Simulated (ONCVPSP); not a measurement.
# Pseudopotential generation for curium: ONCV, LDA (Perdew-Wang 92)

Task: generate the file, and judge it by its errors in other configurations, its logarithmic derivatives, its ghosts and its cutoff.

Method: ONCVPSP 4.0.1, LDA (Perdew-Wang 92), scalar-relativistic.

### 1 Settings

Typed settings, in words:

```json
{
  "element": "curium (Cm, Z = 96)",
  "type": "optimised norm-conserving Vanderbilt (ONCV)",
  "frozen core": "[Xe] 4f14 5d10",
  "valence charge": "18",
  "reference configuration": "5f7 6s2 6p6 6d1 7s2",
  "partial waves": "6s+7s: rc 2.40 bohr, ncon 4, nbas 8, qcut 4.4 1/bohr, 2 projectors; 6p: rc 1.95 bohr, ncon 4, nbas 8, qcut 4.3 1/bohr, 2 projectors, debl 3.2 Ha; 6d: rc 3.70 bohr, ncon 3, nbas 7, qcut 4.3 1/bohr, 2 projectors, debl 3.4 Ha; 5f: rc 1.00 bohr, ncon 4, nbas 7, qcut 10.3 1/bohr, local",
  "local potential": "the f channel",
  "core correction": "polynomial model core, fcfact 0.25"
}
```

### 2 Generation

Contents of Cm.dat:

```
# ATOM AND REFERENCE CONFIGURATION
# atsym  z   nc   nv     iexc    psfile
  Cm 96.00   13    5  -001012      upf
#
#   n    l    f
    1    0    2.00
    2    0    2.00
    2    1    6.00
    3    0    2.00
    3    1    6.00
    3    2   10.00
    4    0    2.00
    4    1    6.00
    4    2   10.00
    4    3   14.00
    5    0    2.00
    5    1    6.00
    5    2   10.00
    5    3    7.00
    6    0    2.00
    6    1    6.00
    6    2    1.00
    7    0    2.00
#
# PSEUDOPOTENTIAL AND OPTIMIZATION
# lmax
    3
#
#   l,   rc,      ep,       ncon, nbas, qcut
    0    2.40    0.00    4    8    4.40
    1    1.95    0.00    4    8    4.30
    2    3.70    0.00    3    7    4.30
    3    1.00    0.00    4    7   10.30
#
# LOCAL POTENTIAL
# lloc, lpopt,  rc(5),   dvloc0
    3    5    1.00    0.00
#
# VANDERBILT-KLEINMAN-BYLANDER PROJECTORs
# l, nproj, debl
    0    2    3.50
    1    2    3.20
    2    2    3.40
    3    0    2.20
#
# MODEL CORE CHARGE
# icmod, fcfact, rcfact
    1    0.25    0.00
#
# LOG DERIVATIVE ANALYSIS
# epsh1, epsh2, depsh
   -4.00    5.00    0.02
#
# OUTPUT GRID
# rlmax, drl
    6.00    0.01
#
# TEST CONFIGURATIONS
# ncnf
    4
# nvcnf
#   n    l    f
    5
    5    3    7.00
    6    0    2.00
    6    1    6.00
    6    2    1.00
    7    0    1.00
#
    5
    5    3    7.00
    6    0    2.00
    6    1    6.00
    6    2    1.00
    7    0    0.00
#
    5
    5    3    7.00
    6    0    2.00
    6    1    6.00
    6    2    0.00
    7    0    0.00
#
    5
    5    3    6.00
    6    0    2.00
    6    1    6.00
    6    2    2.00
    7    0    2.00
#
```

The run is started by

```console
$ oncvpsp.x < Cm.dat > Cm.out
```

The output, Cm.out (without the consistency checks and plot data):

```text
ONCVPSP  (Optimized Norm-Conservinng Vanderbilt PSeudopotential)
scalar-relativistic version 4.0.1

#   n    l    f        energy (Ha)
    1    0    2.00    -4.7366674E+03
    2    0    2.00    -9.0048388E+02
    2    1    6.00    -7.3572766E+02
    3    0    2.00    -2.3055024E+02
    3    1    6.00    -1.8532851E+02
    3    2   10.00    -1.4883837E+02
    4    0    2.00    -6.0276262E+01
    4    1    6.00    -4.5542826E+01
    4    2   10.00    -3.1678223E+01
    4    3   14.00    -1.7296084E+01
    5    0    2.00    -1.3761167E+01
    5    1    6.00    -9.0925396E+00
    5    2   10.00    -4.4477379E+00
    5    3    7.00    -2.5438686E-01
    6    0    2.00    -2.0683493E+00
    6    1    6.00    -9.5928847E-01
    6    2    1.00    -7.9990890E-02
    7    0    2.00    -1.7289390E-01

Reference configufation results
  iterations    32
  all-electron total energy (Ha)   -3.12103756D+04

Begin loop to  construct optimized pseudo wave functions
and semi-local pseudopoentials for all angular momenta

Calculating optimized projector #   1

 for l=   0

    Fraction of norm inside rc  0.981034
    Optimizing pswf for qcut=   4.40 a_B^-1,  ecut=   9.67 Ha
    Residual kinetic energy error=  3.69D-05 Ha

    Energy error per electron        Cutoff
         Ha          eV             Ha
         0.01000     0.27211        2.82
         0.00100     0.02721        6.53
         0.00010     0.00272        8.92
         0.00001     0.00027       25.42

Calculating optimized projector #   2

 for l=   0

    Fraction of norm inside rc  0.113583
    Optimizing pswf for qcut=   4.40 a_B^-1,  ecut=   9.67 Ha
    Residual kinetic energy error=  9.59D-05 Ha

    Energy error per electron        Cutoff
         Ha          eV             Ha
         0.01000     0.27211        2.57
         0.00100     0.02721        6.97
         0.00010     0.00272        9.72
         0.00001     0.00027       33.23

   Wellstate for l =  1  n =  8
     eigenvalue =   2.2407
     asymptotic potential =   2.7407
     half-point radius =  3.5206

Calculating optimized projector #   1

 for l=   1

    Fraction of norm inside rc  0.723050
    Optimizing pswf for qcut=   4.30 a_B^-1,  ecut=   9.24 Ha
    Residual kinetic energy error=  2.80D-03 Ha

    Energy error per electron        Cutoff
         Ha          eV             Ha
         0.01000     0.27211        4.37
         0.00100     0.02721       23.61
         0.00010     0.00272       51.56
         0.00001     0.00027       65.99

Calculating optimized projector #   2

 for l=   1

    Fraction of norm inside rc  0.106253
    Optimizing pswf for qcut=   4.30 a_B^-1,  ecut=   9.24 Ha
    Residual kinetic energy error=  9.51D-03 Ha

    Energy error per electron        Cutoff
         Ha          eV             Ha
         0.01000     0.27211        8.98
         0.00100     0.02721       22.88
         0.00010     0.00272       61.29
         0.00001     0.00027       70.70

   Wellstate for l =  2  n = 11
     eigenvalue =   3.3200
     asymptotic potential =   3.8200
     half-point radius =  6.7588

Calculating optimized projector #   1

 for l=   2

    Fraction of norm inside rc  0.715431
    Optimizing pswf for qcut=   4.30 a_B^-1,  ecut=   9.23 Ha
    Residual kinetic energy error=  1.88D-08 Ha

    Energy error per electron        Cutoff
         Ha          eV             Ha
         0.01000     0.27211        3.72
         0.00100     0.02721        5.13
         0.00010     0.00272        6.36
         0.00001     0.00027        7.24

Calculating optimized projector #   2

 for l=   2

    Fraction of norm inside rc  0.173586
    Optimizing pswf for qcut=   4.30 a_B^-1,  ecut=   9.23 Ha
    Residual kinetic energy error=  4.23D-05 Ha

    Energy error per electron        Cutoff
         Ha          eV             Ha
         0.01000     0.27211        5.79
         0.00100     0.02721        7.28
         0.00010     0.00272        9.08
         0.00001     0.00027       14.76

Calculating optimized projector #   1

 for l=   3

    Fraction of norm inside rc  0.400293
    Optimizing pswf for qcut=  10.28 a_B^-1,  ecut=  52.85 Ha
    Residual kinetic energy error=  2.05D-02 Ha

    Energy error per electron        Cutoff
         Ha          eV             Ha
         0.01000     0.27211       59.46
         0.00100     0.02721      175.75
         0.00010     0.00272      206.74
         0.00001     0.00027      275.43

Construct Vanderbilt / Kleinmman-Bylander projectors

B matrix Hermiticity error, ll=   0
   1   2    2.1352E-04

  Orthonormal projector coefficients  1.9848E+01  1.4192E+00

B matrix Hermiticity error, ll=   1
   1   2   -4.3456E-04

  Orthonormal projector coefficients  1.5387E+01  2.0149E+00

B matrix Hermiticity error, ll=   2
   1   2    1.3867E-04

  Orthonormal projector coefficients  1.0698E+01  1.0110E+00

Model core correction analysis
  based on d2Exc/dn_idn_j

d2excae - all-electron derivatives

   -1.494341D-02   -1.462526D-02   -1.121105D-02   -3.973004D-03
   -1.998252D-03
   -1.462515D-02   -1.990060D-02   -1.627210D-02   -4.693280D-03
   -1.621643D-03
   -1.121091D-02   -1.627206D-02   -1.793850D-02   -8.732774D-03
   -3.653908D-03
   -3.972885D-03   -4.693265D-03   -8.732668D-03   -1.147673D-02
   -9.636871D-03
   -1.998109D-03   -1.621617D-03   -3.653656D-03   -9.636103D-03
   -1.058808D-02

d2excps - pseudofunction derivatives with no core correction

   -2.941819D-02   -2.648494D-02   -1.661988D-02   -4.657964D-03
   -2.863918D-03
   -2.648499D-02   -2.810173D-02   -1.782611D-02   -4.872745D-03
   -2.470613D-03
   -1.661993D-02   -1.782614D-02   -1.972504D-02   -9.215554D-03
   -3.798279D-03
   -4.657869D-03   -4.872728D-03   -9.215457D-03   -1.178639D-02
   -9.748555D-03
   -2.863830D-03   -2.470762D-03   -3.798030D-03   -9.747809D-03
   -1.066286D-02

rms 2nd derivative error    5.016765E-03

Polynomial model core charge

d2excps - pseudofunction derivatives with core correction

   -1.779152D-02   -1.665200D-02   -1.278995D-02   -4.231651D-03
   -2.098720D-03
   -1.665198D-02   -1.714256D-02   -1.427774D-02   -4.450751D-03
   -1.568810D-03
   -1.278983D-02   -1.427762D-02   -1.767563D-02   -8.875394D-03
   -3.576390D-03
   -4.231531D-03   -4.450712D-03   -8.875276D-03   -1.170589D-02
   -9.723796D-03
   -2.098578D-03   -1.568776D-03   -3.576137D-03   -9.723050D-03
   -1.057944D-02

rms 2nd derivative error    1.222164E-03

Pseudoatom total energy  -97.641501

Diagnostic tests using Vanderbilt-Kleinman-Bylander pseudopotentials
  1 or more projectors used as specified by nproj input data

   l    rcore       rmatch      e in        delta e   norm test  slope test

   0   2.4004725   2.4733561  -2.0683493   0.0000011   1.0001739   1.0001605
   0   2.4004725   2.4733561  -0.1728939   0.0000009   1.0000250   1.0000204

   1   1.9586886   2.0181586  -0.9592885  -0.0000041   1.0001299   1.0001431
   1   1.9586886   2.0181586   2.2407115   0.0000565   1.0003455   1.0003455

   2   3.7149189   3.8277119  -0.0799909  -0.0000012   0.9999926   0.9999841
   2   3.7149189   3.8277119   3.3200091   0.0001053   1.0001175   1.0001175

   3   1.0022857   1.0327173  -0.2543869   0.0001455   1.0000417   0.9998136

 Testing for bound ghosts
   n   l    E NL Schr. Eq   E Basis Diag.   E Cutoff

       0                      -17.919033     46.09  WARNING - GHOST(-)
   1   0       -2.068348       -2.062255     46.09
   2   0       -0.172893       -0.160832     46.09

       1                       -3.204785     78.94  WARNING - GHOST(-)
   2   1       -0.959293       -0.958798     78.94

   3   2       -0.079992       -0.079617     18.71

 Testing for highly-localized positive-energy ghosts
       l    <radius>/rc     E Basis Diag.   E Cutoff

       0        0.814239        2.520452     46.09  WARNING - GHOST(+)

       2        0.194587        3.737642     18.71  WARNING - GHOST(+)

Test configuration 0

   n   l     f        eae           eps        diff
   1   0  2.0000-4736.66744957
   2   0  2.0000 -900.48388226
   2   1  6.0000 -735.72765825
   3   0  2.0000 -230.55023761
   3   1  6.0000 -185.32850932
   3   2 10.0000 -148.83836721
   4   0  2.0000  -60.27626187
   4   1  6.0000  -45.54282625
   4   2 10.0000  -31.67822337
   4   3 14.0000  -17.29608407
   5   0  2.0000  -13.76116688
   5   1  6.0000   -9.09253961
   5   2 10.0000   -4.44773792
   5   3  7.0000   -0.25438686   -0.25424131    1.46D-04
   6   0  2.0000   -2.06834934   -2.06834825    1.09D-06
   6   1  6.0000   -0.95928847   -0.95929258   -4.11D-06
   6   2  1.0000   -0.07999089   -0.07999210   -1.21D-06
   7   0  2.0000   -0.17289390   -0.17289298    9.20D-07

    Total energies and differences
      AE_ref= -3.12103756D+04  AE_tst= -3.12103756D+04  dif=  0.00D+00
      PS_ref= -9.76415008D+01  PS_tst= -9.76415008D+01  dif= -1.42D-13
      PSP excitation error=  1.42D-13

Test configuration 1

   n   l     f        eae           eps        diff
   1   0  2.0000-4736.90767035
   2   0  2.0000 -900.72309787
   2   1  6.0000 -735.96688342
   3   0  2.0000 -230.78908627
   3   1  6.0000 -185.56735734
   3   2 10.0000 -149.07718957
   4   0  2.0000  -60.51521491
   4   1  6.0000  -45.78178748
   4   2 10.0000  -31.91716935
   4   3 14.0000  -17.53498864
   5   0  2.0000  -14.00006567
   5   1  6.0000   -9.33148654
   5   2 10.0000   -4.68676251
   5   3  7.0000   -0.49315970   -0.49389810   -7.38D-04
   6   0  2.0000   -2.30790466   -2.30871552   -8.11D-04
   6   1  6.0000   -1.19813417   -1.19810569    2.85D-05
   6   2  1.0000   -0.29738338   -0.29724539    1.38D-04
   7   0  1.0000   -0.37418333   -0.37428589   -1.03D-04

    Total energies and differences
      AE_ref= -3.12103756D+04  AE_tst= -3.12101045D+04  dif=  2.71D-01
      PS_ref= -9.76415008D+01  PS_tst= -9.73701089D+01  dif=  2.71D-01
      PSP excitation error= -2.01D-04

Test configuration 2

   n   l     f        eae           eps        diff
   1   0  2.0000-4737.18529059
   2   0  2.0000 -900.99924024
   2   1  6.0000 -736.24304069
   3   0  2.0000 -231.06449231
   3   1  6.0000 -185.84275868
   3   2 10.0000 -149.35257794
   4   0  2.0000  -60.79074057
   4   1  6.0000  -46.05732162
   4   2 10.0000  -32.19268033
   4   3 14.0000  -17.81042179
   5   0  2.0000  -14.27542766
   5   1  6.0000   -9.60691509
   5   2 10.0000   -4.96231652
   5   3  7.0000   -0.76787984   -0.76998608   -2.11D-03
   6   0  2.0000   -2.58394839   -2.58599268   -2.04D-03
   6   1  6.0000   -1.47197761   -1.47199404   -1.64D-05
   6   2  1.0000   -0.54360776   -0.54323384    3.74D-04

    Total energies and differences
      AE_ref= -3.12103756D+04  AE_tst= -3.12096216D+04  dif=  7.54D-01
      PS_ref= -9.76415008D+01  PS_tst= -9.68867446D+01  dif=  7.55D-01
      PSP excitation error= -6.86D-04

Test configuration 3

psatom: WARNING lschvkbb convergence error n,l,iter=   3   2   4
ea(ii),et,emin,emax -8.765475E-02 -9.642022E-02 -9.642022E-02 -9.642022E-02
run_config: WARNING for fully non-local PS atom, stg. 1
 WARNING no output for configuration 4

Test configuration 4

   n   l     f        eae           eps        diff
   1   0  2.0000-4736.84799426
   2   0  2.0000 -900.67380138
   2   1  6.0000 -735.91696162
   3   0  2.0000 -230.75331309
   3   1  6.0000 -185.53158773
   3   2 10.0000 -149.04072168
   4   0  2.0000  -60.47674082
   4   1  6.0000  -45.74272128
   4   2 10.0000  -31.87799190
   4   3 14.0000  -17.49734737
   5   0  2.0000  -13.95636043
   5   1  6.0000   -9.28315976
   5   2 10.0000   -4.62874962
   5   3  6.0000   -0.39411746   -0.39802020   -3.90D-03
   6   0  2.0000   -2.18891143   -2.20613525   -1.72D-02
   6   1  6.0000   -1.04812215   -1.05042636   -2.30D-03
   6   2  2.0000   -0.11183132   -0.11017682    1.65D-03
   7   0  2.0000   -0.18833298   -0.18965957   -1.33D-03

    Total energies and differences
      AE_ref= -3.12103756D+04  AE_tst= -3.12101458D+04  dif=  2.30D-01
      PS_ref= -9.76415008D+01  PS_tst= -9.74113282D+01  dif=  2.30D-01
      PSP excitation error= -3.37D-04
```

Wall time 8.4 s (1 thread of Intel Xeon Platinum 8259CL at 2.50GHz, shared host).

All-electron and pseudo partial waves u(r) = r·R(r), from the program's wave files:

```tsv
r (bohr)	6s AE	6s PS
0.185	0.2539	0.2217
0.370	-0.2154	0.4303
0.555	-0.5332	0.6125
0.740	0.0992	0.7559
0.925	0.7148	0.8501
1.110	1.0076	0.8882
1.295	1.0398	0.8704
1.480	0.9322	0.8046
1.665	0.7727	0.7041
1.850	0.6101	0.5842
2.035	0.4665	0.4607
2.220	0.3487	0.3483
2.405	0.2566	0.2565
2.590	0.1865	0.1865
2.775	0.1344	0.1343
2.960	0.0961	0.0961
3.145	0.0684	0.0684
3.330	0.0485	0.0485
3.515	0.0342	0.0342
3.700	0.0241	0.0241
3.885	0.0169	0.0169
4.070	0.0118	0.0118
4.255	0.0083	0.0083
4.440	0.0058	0.0058
4.625	0.0040	0.0040
4.810	0.0028	0.0028
```

Densities times 4π (e/bohr³); a dash where the program caps the true core:

```tsv
r (bohr)	pseudo valence	true core	model core
0.185	3.427	–	55.55
0.555	12.71	–	43.17
0.925	11.82	22.05	16.04
1.295	6.117	1.954	1.954
1.665	2.962	0.1564	0.1564
2.035	1.215	0.0127	0.0127
2.405	0.5134	0.001061	0.001061
2.775	0.2506	9.111e-05	9.111e-05
3.145	0.1415	8.041e-06	8.041e-06
3.515	0.08776	7.248e-07	7.248e-07
3.885	0.0568	1e-07	1e-07
4.255	0.03722	0	0
4.625	0.02437	0	0
```

### 3 The configuration tests of the same run

1 test gave no usable energy difference (5f7 6s2 6p6 6d0 7s0).

Energies count from the reference configuration 5f7 6s2 6p6 6d1 7s2; the error is all-electron less pseudo.

| valence configuration | charge | ΔE all-electron (eV) | error AE − PS (meV) |
| --- | --- | --- | --- |
| 5f7 6s2 6p6 6d1 7s1 | +1 | 7.379 | -5.5 |
| 5f7 6s2 6p6 6d1 7s0 | +2 | 20.519 | -19 |
| 5f6 6s2 6p6 6d2 7s2 | 0 | 6.254 | -9.2 |

### 4 Logarithmic derivatives

Taken from the files of the generation run. The phase is arctan(r·R′/R) of the radial function R, unwrapped, with energies in Ha. A pole is an energy at which the radial function vanishes at the test radius. The pseudo phase is shifted by a multiple of π to meet the all-electron one at the reference energy. Levels narrower than the energy grid can be missing from the poles. The last column is the largest difference on the grid between −0.5 and +0.5 Ha.

```tsv
channel	radius (bohr)	reference (Ha)	poles AE	poles PS	window around the reference with phases within 0.05 rad (Ha)	largest difference near zero (rad)
s	2.43	-0.17	-1.96, 2.65	-1.96, 2.09, 3.50	below 2.0	0.004
p	1.98	-0.96	0.16	-3.20, 0.16	above -3.2	0.000
d	3.76	-0.08	0.10, 1.73, 4.38	0.10, 1.77, 3.72, 4.47	below 0.6	0.006
f	1.01	-0.25	none	none	the whole range	0.000
```

Phases (rad) along the scan:

```tsv
E (Ha)	d AE	d PS	s AE	s PS
-3.98	1.466	1.466	1.367	1.367
-3.50	1.458	1.458	1.340	1.339
-3.02	1.448	1.448	1.292	1.292
-2.54	1.435	1.435	1.155	1.154
-2.06	1.417	1.417	-1.401	-1.401
-1.58	1.391	1.391	-1.767	-1.767
-1.10	1.343	1.343	-1.895	-1.895
-0.62	1.220	1.221	-2.087	-2.087
-0.14	-0.693	-0.693	-2.613	-2.613
0.34	-1.841	-1.835	-3.805	-3.809
0.82	-4.081	-4.027	-4.341	-4.348
1.30	-4.602	-4.592	-4.524	-4.537
1.78	-4.722	-4.715	-4.616	-4.642
2.26	-4.835	-4.824	-4.675	-4.780
2.74	-5.418	-5.359	-4.721	-7.700
3.22	-7.623	-7.623	-4.763	-7.824
3.70	-7.777	-7.777	-4.810	-7.872
4.18	-7.835	-10.972	-4.875	-7.913
4.66	-7.879	-11.010	-4.993	-7.957
```

### 5 Plane-wave cutoff and ghosts

From the same output: the cutoffs (Ha) at which the residual kinetic energy of the hardest occupied pseudo-wave falls to 1 and 0.1 mHa per electron are 176 Ha and 207 Ha.

The program's own ghost test: GHOST(-) flagged for s at -487.6 eV, p at -87.2 eV; GHOST(+) flagged for s at 68.6 eV, d at 101.7 eV.

Cutoff (Ha) at which the first wave of each channel reaches a given error (Ha per electron):

```tsv
error	s	p	d	f
1.0e-02	2.8	4.4	3.7	59.5
3.2e-03	4.2	8.9	4.5	116.3
1.0e-03	6.5	23.6	5.1	175.7
3.2e-04	7.8	46.1	5.8	193.4
1.0e-04	8.9	51.6	6.4	206.7
3.2e-05	10.1	55.8	6.8	223.7
1.0e-05	25.4	66.0	7.2	275.4
```

### 6 Results

| quantity | value |
| --- | --- |
| cutoffs for 1 and 0.1 mHa per electron, occupied waves | 176 Ha and 207 Ha |
| bound ghosts | s at -487.60 eV, p at -87.21 eV |
| GHOST(+) flags | s at 69 eV, d at 102 eV |
| largest test error (AE − PS) | -19 meV, for 5f7 6s2 6p6 6d1 7s0 (1 test unsolved) |
| largest phase difference near zero energy, channels read | 0.006 rad |
| rms error of d²Exc/dn², without and with the model core | 5.02 and 1.22 mHa |

**Reading.** A bound ghost (s, p) makes it unfit for use: electrons can fall into a state that the atom doesn't have. By total energies transferability is good where solved: the largest error is 19 meV on 20.5 eV, for 5f7 6s2 6p6 6d1 7s0. Atomic tests can pass in spite of a ghost, since they solve only for the levels asked. Of the tests 1 gave no usable energy difference, which is a warning in itself. The potential is very hard: the looser tolerance needs 176 Ha. At the looser tolerance the 5f wave is the slowest; 6p needs 24 Ha. Near zero energy the phases of the channels with partial waves agree within 0.006 rad. The pseudo curves have a pole with no partner nearby in the atom's: p at -3.20 Ha. The program also flags highly localised states, GHOST(+) (s, d). These are tests on the free atom; a crystal test is still owed.
